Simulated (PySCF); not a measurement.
**C4H5FO2: core binding energies at several levels of theory**

Aim: compute the core binding energies of C4H5FO2 (`O=C[C@@H](F)[C@H]1CO1`) at several levels, and see how far they spread and what each costs.

The runs use PySCF 2.14.0, with density-fitted response routines of our own; the level of theory stands in each step. All values are computed, except where a source is named. Atoms count from 0, in the outputs and in this text.

### 1 Starting geometry

12 atoms, charge 0, multiplicity 1; geometry from: GFN2-xTB. The atoms were then displaced at random by about 0.01 Å, so the start is not that level's minimum.

Bonds of the start (Å): O0–C1 1.19, C1–C2 1.51, C2–F3 1.34, C2–C4 1.54, C4–C5 1.47, C5–O6 1.41, O6–C4 1.40, C1–H7 1.08, C2–H8 1.13, C4–H9 1.07, C5–H10 1.08, C5–H11 1.08.

### 2 Optimising the geometry at PBE0-D3(BJ)/def2-SVP

What the job is given:

```
{"job": {"xc": "PBE0", "basis": "def2-SVP", "d3": "d3bj", "grid": 1, "shake": 0.01, "kind": "geom"}, "charge": 0, "multiplicity": 1}
O     -0.808730     1.962750    -0.076310
C     -1.402370     0.961390     0.163160
C     -0.730500    -0.307080     0.622990
F     -1.621480    -1.294660     0.744210
C      0.383940    -0.751560    -0.338080
C      1.572580     0.091750    -0.520330
O      1.626250    -1.108140     0.211540
H     -2.476060     0.857740     0.069240
H     -0.283130    -0.144370     1.651330
H      0.021420    -1.368260    -1.132170
H      1.669320     0.997160     0.064330
H      2.088460     0.075010    -1.468950
```

The run is started by

```bash
OMP_NUM_THREADS=1 python probes_run.py task.json out
```

The driver reads the jobs from task.json and runs them one after another.

Log:

```text
step   0  E = -404.91615958  max force = 0.039700
step   1  E = -404.92071622  max force = 0.008400
step   2  E = -404.92124274  max force = 0.003004
step   3  E = -404.92114714  max force = 0.007275
step   4  E = -404.92132334  max force = 0.003226
step   5  E = -404.92136539  max force = 0.001022
step   6  E = -404.92137514  max force = 0.000582
step   7  E = -404.92138497  max force = 0.000245
optimisation converged
```

Wall time 48 s (1 thread of Arm Neoverse V1, shared host); peak memory 0.52 GiB.

Relaxation path: (the energy doesn't fall at every step)

| step | energy from step 0 (eV) | largest force component (eV/Å) |
| --- | --- | --- |
| 0 | 0.0000 | 2.0415 |
| 1 | -0.1240 | 0.4319 |
| 2 | -0.1383 | 0.1545 |
| 3 | -0.1357 | 0.3741 |
| 4 | -0.1405 | 0.1659 |
| 5 | -0.1417 | 0.0526 |
| 6 | -0.1419 | 0.0299 |
| 7 | -0.1422 | 0.0126 |

Close pairs (by a distance rule), those that changed most:

```
  bond  before (Å)  after (Å)  change (Å)
 C1–H7       1.083      1.121      +0.038
 C2–F3       1.336      1.372      +0.036
 C2–C4       1.537      1.503      -0.034
 C4–H9       1.069      1.099      +0.030
 C2–H8       1.133      1.106      -0.027
C5–H11       1.080      1.097      +0.017
C5–H10       1.082      1.097      +0.015
 C1–C2       1.507      1.520      +0.013
```

The end geometry stands in the next job.

| at the end point | value |
| --- | --- |
| point group (found at 0.08 Å tolerance) | C1 |
| rotational constants (GHz, main isotopes) | 3.678, 2.384, 1.535 |
| dipole moment (D) | 0.78 |

### 3 Core holes by ΔSCF: SCAN, X2C

What the job is given:

```
{"job": {"kind": "xps"}, "charge": 0, "multiplicity": 1}
O     -0.832019     1.967000    -0.436190
C     -1.429402     0.983837    -0.100415
C     -0.766660    -0.220784     0.547801
F     -1.718970    -1.194282     0.715159
C      0.390928    -0.742464    -0.256675
C      1.659763    -0.019922    -0.275200
O      1.506286    -1.215324     0.457544
H     -2.537811     0.872317    -0.222316
H     -0.387330     0.085732     1.540373
H      0.095044    -1.344030    -1.127514
H      1.762007     0.899978     0.313020
H      2.293570    -0.078228    -1.168229
```

Method: delta-SCF UKS SCAN, pcX-2 on the ionised atom, pcseg-1 elsewhere, spin-free X2C.

Log:

```text
ground state, core basis on atom 0 (O), 154 functions
  cycle   1  E = -405.53314973  |g| = 9.93e-01
  cycle   2  E = -404.57167037  |g| = 2.39e+00
  cycle   3  E = -405.69695322  |g| = 2.63e-01
  cycle   4  E = -405.70615031  |g| = 1.67e-01
  cycle   5  E = -405.71074352  |g| = 4.90e-02
  cycle   6  E = -405.71119026  |g| = 1.44e-02
  cycle   7  E = -405.71121949  |g| = 7.07e-03
  cycle   8  E = -405.71122766  |g| = 1.46e-03
  cycle   9  E = -405.71122996  |g| = 3.26e-04
  E(ground) = -405.72073262 Eh
hole in O 1s of atom 0
  cycle   1  E = -385.07991657  |g| = 2.22e+00
  cycle   2  E = -383.13880792  |g| = 2.59e+00
  cycle   3  E = -384.96156888  |g| = 1.44e+00
  cycle   4  E = -385.85014449  |g| = 3.73e-01
  cycle   5  E = -385.83209249  |g| = 3.27e-01
  cycle   6  E = -385.89418935  |g| = 1.39e-01
  cycle   7  E = -385.90553779  |g| = 2.77e-02
  cycle   8  E = -385.90575992  |g| = 1.76e-02
  cycle   9  E = -385.90594341  |g| = 3.44e-03
  cycle  10  E = -385.90594842  |g| = 4.07e-03
  cycle  11  E = -385.90595940  |g| = 2.55e-03
  cycle  12  E = -385.90596575  |g| = 1.44e-03
  cycle  13  E = -385.90596746  |g| = 7.43e-04
  cycle  14  E = -385.90596812  |g| = 2.05e-04
  E(ion) = -385.91692127 Eh   <S^2> = 0.7988   hole on atom = 1.000   binding energy = 538.889 eV
ground state, core basis on atom 1 (C), 154 functions
  cycle   1  E = -405.68734716  |g| = 8.43e-02
  cycle   2  E = -405.68317022  |g| = 1.59e-01
  cycle   3  E = -405.68790330  |g| = 3.17e-02
  cycle   4  E = -405.68809246  |g| = 7.30e-03
  cycle   5  E = -405.68810699  |g| = 8.94e-04
  cycle   6  E = -405.68810791  |g| = 3.60e-04
  E(ground) = -405.70008754 Eh
hole in C 1s of atom 1
  cycle   1  E = -394.32718756  |g| = 1.50e+00
  cycle   2  E = -391.61826348  |g| = 2.56e+00
  cycle   3  E = -394.26595110  |g| = 1.17e+00
  cycle   4  E = -394.76277970  |g| = 5.26e-01
  cycle   5  E = -394.82636151  |g| = 3.64e-01
  cycle   6  E = -394.65608021  |g| = 5.74e-01
  cycle   7  E = -394.87787311  |g| = 7.20e-02
  cycle   8  E = -394.82239255  |g| = 3.09e-01
  cycle   9  E = -394.85444354  |g| = 2.09e-01
  cycle  10  E = -394.87819295  |g| = 6.35e-02
  cycle  11  E = -394.87692517  |g| = 7.64e-02
  cycle  12  E = -394.88010310  |g| = 2.28e-02
  cycle  13  E = -394.88040788  |g| = 6.08e-03
  cycle  14  E = -394.88027394  |g| = 1.64e-02
  cycle  15  E = -394.88043248  |g| = 2.85e-03
  cycle  16  E = -394.88044262  |g| = 1.33e-03
  cycle  17  E = -394.88043720  |g| = 3.66e-03
  cycle  18  E = -394.88044185  |g| = 2.63e-03
  cycle  19  E = -394.88044403  |g| = 1.29e-03
  cycle  20  E = -394.88044540  |g| = 1.10e-04
  E(ion) = -394.89106180 Eh   <S^2> = 0.9901   hole on atom = 1.000   binding energy = 294.129 eV
ground state, core basis on atom 2 (C), 154 functions
  cycle   1  E = -405.68787905  |g| = 6.16e-02
  cycle   2  E = -405.68761012  |g| = 4.59e-02
  cycle   3  E = -405.68755673  |g| = 4.90e-02
  cycle   4  E = -405.68800106  |g| = 1.14e-02
  cycle   5  E = -405.68802800  |g| = 1.92e-03
  cycle   6  E = -405.68802868  |g| = 6.29e-04
  cycle   7  E = -405.68802850  |g| = 1.29e-04
  E(ground) = -405.69985314 Eh
hole in C 1s of atom 2
  cycle   1  E = -394.33403646  |g| = 1.51e+00
  cycle   2  E = -390.41202685  |g| = 3.09e+00
  cycle   3  E = -394.36906928  |g| = 1.13e+00
  cycle   4  E = -394.80602190  |g| = 4.76e-01
  cycle   5  E = -394.87246232  |g| = 2.14e-01
  cycle   6  E = -394.88289389  |g| = 1.41e-01
  cycle   7  E = -394.89035611  |g| = 2.85e-02
  cycle   8  E = -394.89069074  |g| = 6.55e-03
  cycle   9  E = -394.89071505  |g| = 3.00e-03
  cycle  10  E = -394.89072108  |g| = 1.55e-03
  cycle  11  E = -394.89072208  |g| = 5.70e-04
  cycle  12  E = -394.89072243  |g| = 3.36e-04
  E(ion) = -394.90268415 Eh   <S^2> = 0.7719   hole on atom = 1.000   binding energy = 293.806 eV
ground state, core basis on atom 3 (F), 154 functions
  cycle   1  E = -405.72765161  |g| = 1.17e-01
  cycle   2  E = -405.72730087  |g| = 6.20e-02
  cycle   3  E = -405.72725464  |g| = 6.51e-02
  cycle   4  E = -405.72782731  |g| = 7.45e-03
  cycle   5  E = -405.72783883  |g| = 1.91e-03
  cycle   6  E = -405.72783851  |g| = 3.77e-04
  E(ground) = -405.74169332 Eh
hole in F 1s of atom 3
  cycle   1  E = -379.36027695  |g| = 2.58e+00
  cycle   2  E = -378.17344203  |g| = 2.58e+00
  cycle   3  E = -379.55082464  |g| = 1.23e+00
  cycle   4  E = -380.09622853  |g| = 6.40e-01
  cycle   5  E = -380.20980343  |g| = 3.16e-01
  cycle   6  E = -380.24716222  |g| = 1.04e-01
  cycle   7  E = -380.25060755  |g| = 4.68e-02
  cycle   8  E = -380.25148361  |g| = 6.22e-03
  cycle   9  E = -380.25149453  |g| = 4.00e-03
  cycle  10  E = -380.25150269  |g| = 7.31e-04
  cycle  11  E = -380.25150287  |g| = 3.45e-04
  E(ion) = -380.27093251 Eh   <S^2> = 0.7571   hole on atom = 1.000   binding energy = 693.095 eV
ground state, core basis on atom 4 (C), 154 functions
  cycle   1  E = -405.68689954  |g| = 8.61e-02
  cycle   2  E = -405.68566771  |g| = 1.09e-01
  cycle   3  E = -405.68746619  |g| = 2.26e-02
  cycle   4  E = -405.68753473  |g| = 9.32e-03
  cycle   5  E = -405.68755111  |g| = 2.46e-03
  cycle   6  E = -405.68755314  |g| = 8.29e-04
  cycle   7  E = -405.68755284  |g| = 1.72e-04
  E(ground) = -405.69955791 Eh
hole in C 1s of atom 4
  cycle   1  E = -394.36240817  |g| = 1.52e+00
  cycle   2  E = -391.70585395  |g| = 2.68e+00
  cycle   3  E = -392.02762766  |g| = 1.90e+00
  cycle   4  E = -394.73287138  |g| = 6.90e-01
  cycle   5  E = -394.82938250  |g| = 4.78e-01
  cycle   6  E = -394.90291048  |g| = 2.25e-01
  cycle   7  E = -394.92250212  |g| = 7.81e-02
  cycle   8  E = -394.92468430  |g| = 2.67e-02
  cycle   9  E = -394.92494898  |g| = 1.00e-02
  cycle  10  E = -394.92499139  |g| = 3.47e-03
  cycle  11  E = -394.92499598  |g| = 1.50e-03
  cycle  12  E = -394.92499744  |g| = 6.73e-04
  cycle  13  E = -394.92499782  |g| = 2.88e-04
  E(ion) = -394.93524910 Eh   <S^2> = 0.7737   hole on atom = 1.000   binding energy = 292.912 eV
ground state, core basis on atom 5 (C), 154 functions
  cycle   1  E = -405.68596059  |g| = 5.89e-02
  cycle   2  E = -405.68589510  |g| = 2.74e-02
  cycle   3  E = -405.68585940  |g| = 3.10e-02
  cycle   4  E = -405.68603779  |g| = 5.41e-03
  cycle   5  E = -405.68604244  |g| = 1.09e-03
  cycle   6  E = -405.68604429  |g| = 3.09e-04
  E(ground) = -405.69751872 Eh
hole in C 1s of atom 5
  cycle   1  E = -394.37229007  |g| = 1.51e+00
  cycle   2  E = -391.46808532  |g| = 2.51e+00
  cycle   3  E = -391.54632478  |g| = 2.03e+00
  cycle   4  E = -394.78101318  |g| = 6.14e-01
  cycle   5  E = -394.86222414  |g| = 4.12e-01
  cycle   6  E = -394.90888881  |g| = 2.22e-01
  cycle   7  E = -394.92846026  |g| = 4.49e-02
  cycle   8  E = -394.92924035  |g| = 1.44e-02
  cycle   9  E = -394.92931174  |g| = 8.09e-03
  cycle  10  E = -394.92933946  |g| = 2.76e-03
  cycle  11  E = -394.92934391  |g| = 1.32e-03
  cycle  12  E = -394.92934498  |g| = 6.41e-04
  cycle  13  E = -394.92934550  |g| = 2.38e-04
  E(ion) = -394.93919757 Eh   <S^2> = 0.7734   hole on atom = 1.000   binding energy = 292.749 eV
ground state, core basis on atom 6 (O), 154 functions
  cycle   1  E = -405.71379096  |g| = 9.53e-02
  cycle   2  E = -405.71332884  |g| = 5.99e-02
  cycle   3  E = -405.71319796  |g| = 6.64e-02
  cycle   4  E = -405.71395593  |g| = 5.48e-03
  cycle   5  E = -405.71396488  |g| = 1.54e-03
  cycle   6  E = -405.71396529  |g| = 6.11e-04
  cycle   7  E = -405.71396551  |g| = 1.35e-04
  E(ground) = -405.72372390 Eh
hole in O 1s of atom 6
  cycle   1  E = -385.08194693  |g| = 2.22e+00
  cycle   2  E = -382.65717225  |g| = 2.80e+00
  cycle   3  E = -385.05633133  |g| = 1.30e+00
  cycle   4  E = -385.80471001  |g| = 5.19e-01
  cycle   5  E = -385.83348861  |g| = 4.11e-01
  cycle   6  E = -385.90018505  |g| = 1.06e-01
  cycle   7  E = -385.90482752  |g| = 1.82e-02
  cycle   8  E = -385.90495587  |g| = 7.46e-03
  cycle   9  E = -385.90497859  |g| = 2.45e-03
  cycle  10  E = -385.90498102  |g| = 8.46e-04
  cycle  11  E = -385.90498146  |g| = 2.80e-04
  E(ion) = -385.91530621 Eh   <S^2> = 0.7652   hole on atom = 1.000   binding energy = 539.015 eV
```

Run time: 64 s. Hardware: 1 thread of Arm Neoverse V1, shared host; peak memory 0.6 GiB.

The holes in one table. −ε is the ground-state orbital energy:

```
     hole  stands for                          environment          ΔSCF (eV)  −ε (eV)   ⟨S²⟩
O1s on O0          O0                      aldehyde oxygen             538.89    517.4  0.799
C1s on C1          C1             aldehyde carbonyl carbon  294.13 (doubtful)    276.8  0.990
C1s on C2          C2  sp3 CH bonded to F, α to a carbonyl             293.81    276.6  0.772
F1s on F3          F3            fluorine on an sp3 carbon             693.09    667.1  0.757
C1s on C4          C4                  epoxide ring carbon             292.91    275.8  0.774
C1s on C5          C5                  epoxide ring carbon             292.75    275.5  0.773
O1s on O6          O6                         ether oxygen             539.01    517.4  0.765
```

Doubtful: the ion did not converge, its hole moved, or its ⟨S²⟩ is well above 0.75.

### 4 Core holes by ΔSCF: B3LYP, X2C

Same as in step 3 but for these lines:

```diff
@@ -1,2 +1,2 @@
-{"job": {"kind": "xps"}, "charge": 0, "multiplicity": 1}
+{"job": {"kind": "xps", "xc": "B3LYP"}, "charge": 0, "multiplicity": 1}
 O     -0.832019     1.967000    -0.436190
```

Method: delta-SCF UKS B3LYP, pcX-2 on the ionised atom, pcseg-1 elsewhere, spin-free X2C.

Log:

```text
ground state, core basis on atom 0 (O), 154 functions
  cycle   1  E = -405.66327374  |g| = 1.05e+00
  cycle   2  E = -404.85416002  |g| = 2.30e+00
  cycle   3  E = -405.86191490  |g| = 1.89e-01
  cycle   4  E = -405.86516675  |g| = 1.52e-01
  cycle   5  E = -405.86902562  |g| = 2.60e-02
  cycle   6  E = -405.86915419  |g| = 9.74e-03
  cycle   7  E = -405.86916785  |g| = 2.59e-03
  cycle   8  E = -405.86916897  |g| = 7.06e-04
  cycle   9  E = -405.86916918  |g| = 1.37e-04
  E(ground) = -405.86906533 Eh
hole in O 1s of atom 0
  cycle   1  E = -385.24962447  |g| = 2.23e+00
  cycle   2  E = -383.43163844  |g| = 2.56e+00
  cycle   3  E = -385.28725801  |g| = 1.33e+00
  cycle   4  E = -386.02516904  |g| = 3.25e-01
  cycle   5  E = -386.05488543  |g| = 1.81e-01
  cycle   6  E = -386.06693216  |g| = 5.84e-02
  cycle   7  E = -386.06825608  |g| = 1.52e-02
  cycle   8  E = -386.06836318  |g| = 5.26e-03
  cycle   9  E = -386.06837680  |g| = 1.15e-03
  cycle  10  E = -386.06837717  |g| = 5.51e-04
  cycle  11  E = -386.06837764  |g| = 2.31e-04
  E(ion) = -386.06822024 Eh   <S^2> = 0.7605   hole on atom = 1.000   binding energy = 538.808 eV
ground state, core basis on atom 1 (C), 154 functions
  cycle   1  E = -405.84609429  |g| = 7.02e-02
  cycle   2  E = -405.84378711  |g| = 1.25e-01
  cycle   3  E = -405.84664716  |g| = 1.60e-02
  cycle   4  E = -405.84669335  |g| = 3.61e-03
  cycle   5  E = -405.84669694  |g| = 4.78e-04
  E(ground) = -405.84672274 Eh
hole in C 1s of atom 1
  cycle   1  E = -394.48888409  |g| = 1.50e+00
  cycle   2  E = -392.01309679  |g| = 2.46e+00
  cycle   3  E = -394.50809570  |g| = 1.09e+00
  cycle   4  E = -394.94203938  |g| = 4.43e-01
  cycle   5  E = -394.99347005  |g| = 2.84e-01
  cycle   6  E = -395.01483067  |g| = 1.45e-01
  cycle   7  E = -395.02611420  |g| = 2.29e-02
  cycle   8  E = -395.02635563  |g| = 1.12e-02
  cycle   9  E = -395.02645678  |g| = 4.90e-03
  cycle  10  E = -395.02648468  |g| = 3.42e-03
  cycle  11  E = -395.02651213  |g| = 2.73e-03
  cycle  12  E = -395.02651839  |g| = 1.44e-03
  cycle  13  E = -395.02652073  |g| = 5.75e-04
  cycle  14  E = -395.02652000  |g| = 2.91e-04
  E(ion) = -395.02651694 Eh   <S^2> = 0.8254   hole on atom = 1.000   binding energy = 294.433 eV
ground state, core basis on atom 2 (C), 154 functions
  cycle   1  E = -405.84569443  |g| = 4.80e-02
  cycle   2  E = -405.84556189  |g| = 3.88e-02
  cycle   3  E = -405.84576323  |g| = 2.00e-02
  cycle   4  E = -405.84582443  |g| = 6.48e-03
  cycle   5  E = -405.84583441  |g| = 1.31e-03
  cycle   6  E = -405.84583362  |g| = 2.44e-04
  E(ground) = -405.84618187 Eh
hole in C 1s of atom 2
  cycle   1  E = -394.49566908  |g| = 1.52e+00
  cycle   2  E = -391.51796255  |g| = 2.91e+00
  cycle   3  E = -394.72665475  |g| = 8.94e-01
  cycle   4  E = -394.98073762  |g| = 4.26e-01
  cycle   5  E = -395.03797075  |g| = 1.40e-01
  cycle   6  E = -395.04323972  |g| = 8.05e-02
  cycle   7  E = -395.04559283  |g| = 1.72e-02
  cycle   8  E = -395.04571149  |g| = 3.79e-03
  cycle   9  E = -395.04571918  |g| = 2.41e-03
  cycle  10  E = -395.04572218  |g| = 7.96e-04
  cycle  11  E = -395.04572259  |g| = 3.58e-04
  E(ion) = -395.04610304 Eh   <S^2> = 0.7612   hole on atom = 1.000   binding energy = 293.885 eV
ground state, core basis on atom 3 (F), 154 functions
  cycle   1  E = -405.89202359  |g| = 8.59e-02
  cycle   2  E = -405.89166897  |g| = 6.39e-02
  cycle   3  E = -405.89205267  |g| = 3.84e-02
  cycle   4  E = -405.89225747  |g| = 4.93e-03
  cycle   5  E = -405.89226169  |g| = 1.00e-03
  cycle   6  E = -405.89226190  |g| = 3.59e-04
  E(ground) = -405.89229713 Eh
hole in F 1s of atom 3
  cycle   1  E = -379.53526393  |g| = 2.60e+00
  cycle   2  E = -379.18676327  |g| = 2.30e+00
  cycle   3  E = -380.21970302  |g| = 7.19e-01
  cycle   4  E = -380.27797956  |g| = 6.30e-01
  cycle   5  E = -380.42565147  |g| = 1.30e-01
  cycle   6  E = -380.43222784  |g| = 3.84e-02
  cycle   7  E = -380.43281868  |g| = 1.10e-02
  cycle   8  E = -380.43286581  |g| = 3.23e-03
  cycle   9  E = -380.43287083  |g| = 1.15e-03
  cycle  10  E = -380.43287038  |g| = 2.42e-04
  E(ion) = -380.43311935 Eh   <S^2> = 0.7549   hole on atom = 1.000   binding energy = 692.780 eV
ground state, core basis on atom 4 (C), 154 functions
  cycle   1  E = -405.84513015  |g| = 6.22e-02
  cycle   2  E = -405.84460124  |g| = 7.34e-02
  cycle   3  E = -405.84548226  |g| = 1.44e-02
  cycle   4  E = -405.84550771  |g| = 7.17e-03
  cycle   5  E = -405.84551696  |g| = 1.11e-03
  cycle   6  E = -405.84551754  |g| = 3.48e-04
  E(ground) = -405.84552075 Eh
hole in C 1s of atom 4
  cycle   1  E = -394.52403390  |g| = 1.52e+00
  cycle   2  E = -393.52550734  |g| = 2.09e+00
  cycle   3  E = -395.01152690  |g| = 4.14e-01
  cycle   4  E = -395.02862515  |g| = 3.65e-01
  cycle   5  E = -395.07562259  |g| = 8.58e-02
  cycle   6  E = -395.07839116  |g| = 2.71e-02
  cycle   7  E = -395.07864099  |g| = 7.09e-03
  cycle   8  E = -395.07866325  |g| = 2.49e-03
  cycle   9  E = -395.07866823  |g| = 1.44e-03
  cycle  10  E = -395.07866975  |g| = 7.30e-04
  cycle  11  E = -395.07866991  |g| = 1.86e-04
  E(ion) = -395.07869835 Eh   <S^2> = 0.7621   hole on atom = 1.000   binding energy = 292.980 eV
ground state, core basis on atom 5 (C), 154 functions
  cycle   1  E = -405.84405798  |g| = 4.69e-02
  cycle   2  E = -405.84394465  |g| = 3.36e-02
  cycle   3  E = -405.84411980  |g| = 1.77e-02
  cycle   4  E = -405.84418269  |g| = 4.47e-03
  cycle   5  E = -405.84418544  |g| = 6.19e-04
  cycle   6  E = -405.84418566  |g| = 2.82e-04
  E(ground) = -405.84415763 Eh
hole in C 1s of atom 5
  cycle   1  E = -394.53314402  |g| = 1.51e+00
  cycle   2  E = -391.80501298  |g| = 2.46e+00
  cycle   3  E = -391.90284173  |g| = 2.01e+00
  cycle   4  E = -394.96559089  |g| = 5.44e-01
  cycle   5  E = -395.03937244  |g| = 3.41e-01
  cycle   6  E = -395.07258525  |g| = 1.58e-01
  cycle   7  E = -395.08224715  |g| = 2.80e-02
  cycle   8  E = -395.08255712  |g| = 7.25e-03
  cycle   9  E = -395.08258323  |g| = 3.90e-03
  cycle  10  E = -395.08258940  |g| = 1.54e-03
  cycle  11  E = -395.08259118  |g| = 5.80e-04
  cycle  12  E = -395.08259058  |g| = 2.52e-04
  E(ion) = -395.08251620 Eh   <S^2> = 0.7622   hole on atom = 1.000   binding energy = 292.839 eV
ground state, core basis on atom 6 (O), 154 functions
  cycle   1  E = -405.87105853  |g| = 6.75e-02
  cycle   2  E = -405.87086968  |g| = 4.20e-02
  cycle   3  E = -405.87090763  |g| = 3.91e-02
  cycle   4  E = -405.87116384  |g| = 2.05e-03
  cycle   5  E = -405.87116347  |g| = 9.21e-04
  cycle   6  E = -405.87116446  |g| = 2.59e-04
  E(ground) = -405.87127056 Eh
hole in O 1s of atom 6
  cycle   1  E = -385.25029593  |g| = 2.23e+00
  cycle   2  E = -383.58978528  |g| = 2.71e+00
  cycle   3  E = -385.74531531  |g| = 8.58e-01
  cycle   4  E = -385.94775057  |g| = 5.68e-01
  cycle   5  E = -386.04442377  |g| = 2.45e-01
  cycle   6  E = -386.06837542  |g| = 5.53e-02
  cycle   7  E = -386.06950148  |g| = 9.64e-03
  cycle   8  E = -386.06954006  |g| = 3.67e-03
  cycle   9  E = -386.06954689  |g| = 7.54e-04
  cycle  10  E = -386.06954701  |g| = 4.21e-04
  E(ion) = -386.06962967 Eh   <S^2> = 0.7589   hole on atom = 1.000   binding energy = 538.830 eV
```

Run time: 73 s. Hardware: 1 thread of Arm Neoverse V1, shared host; peak memory 0.62 GiB.

Binding energies by hole, beside the orbital energy of the ground state; the difference holds orbital relaxation and, for a density functional, its self-interaction error:

```csv
hole,stands for,environment,ΔSCF (eV),−ε (eV),⟨S²⟩
O1s on O0,O0,aldehyde oxygen,538.81,521.7,0.760
C1s on C1,C1,aldehyde carbonyl carbon,294.43,280.2,0.825
C1s on C2,C2,"sp3 CH bonded to F, α to a carbonyl",293.89,279.9,0.761
F1s on F3,F3,fluorine on an sp3 carbon,692.78,672.5,0.755
C1s on C4,C4,epoxide ring carbon,292.98,279.2,0.762
C1s on C5,C5,epoxide ring carbon,292.84,278.9,0.762
O1s on O6,O6,ether oxygen,538.83,521.7,0.759
```

(Continued in part 2 of 4.)
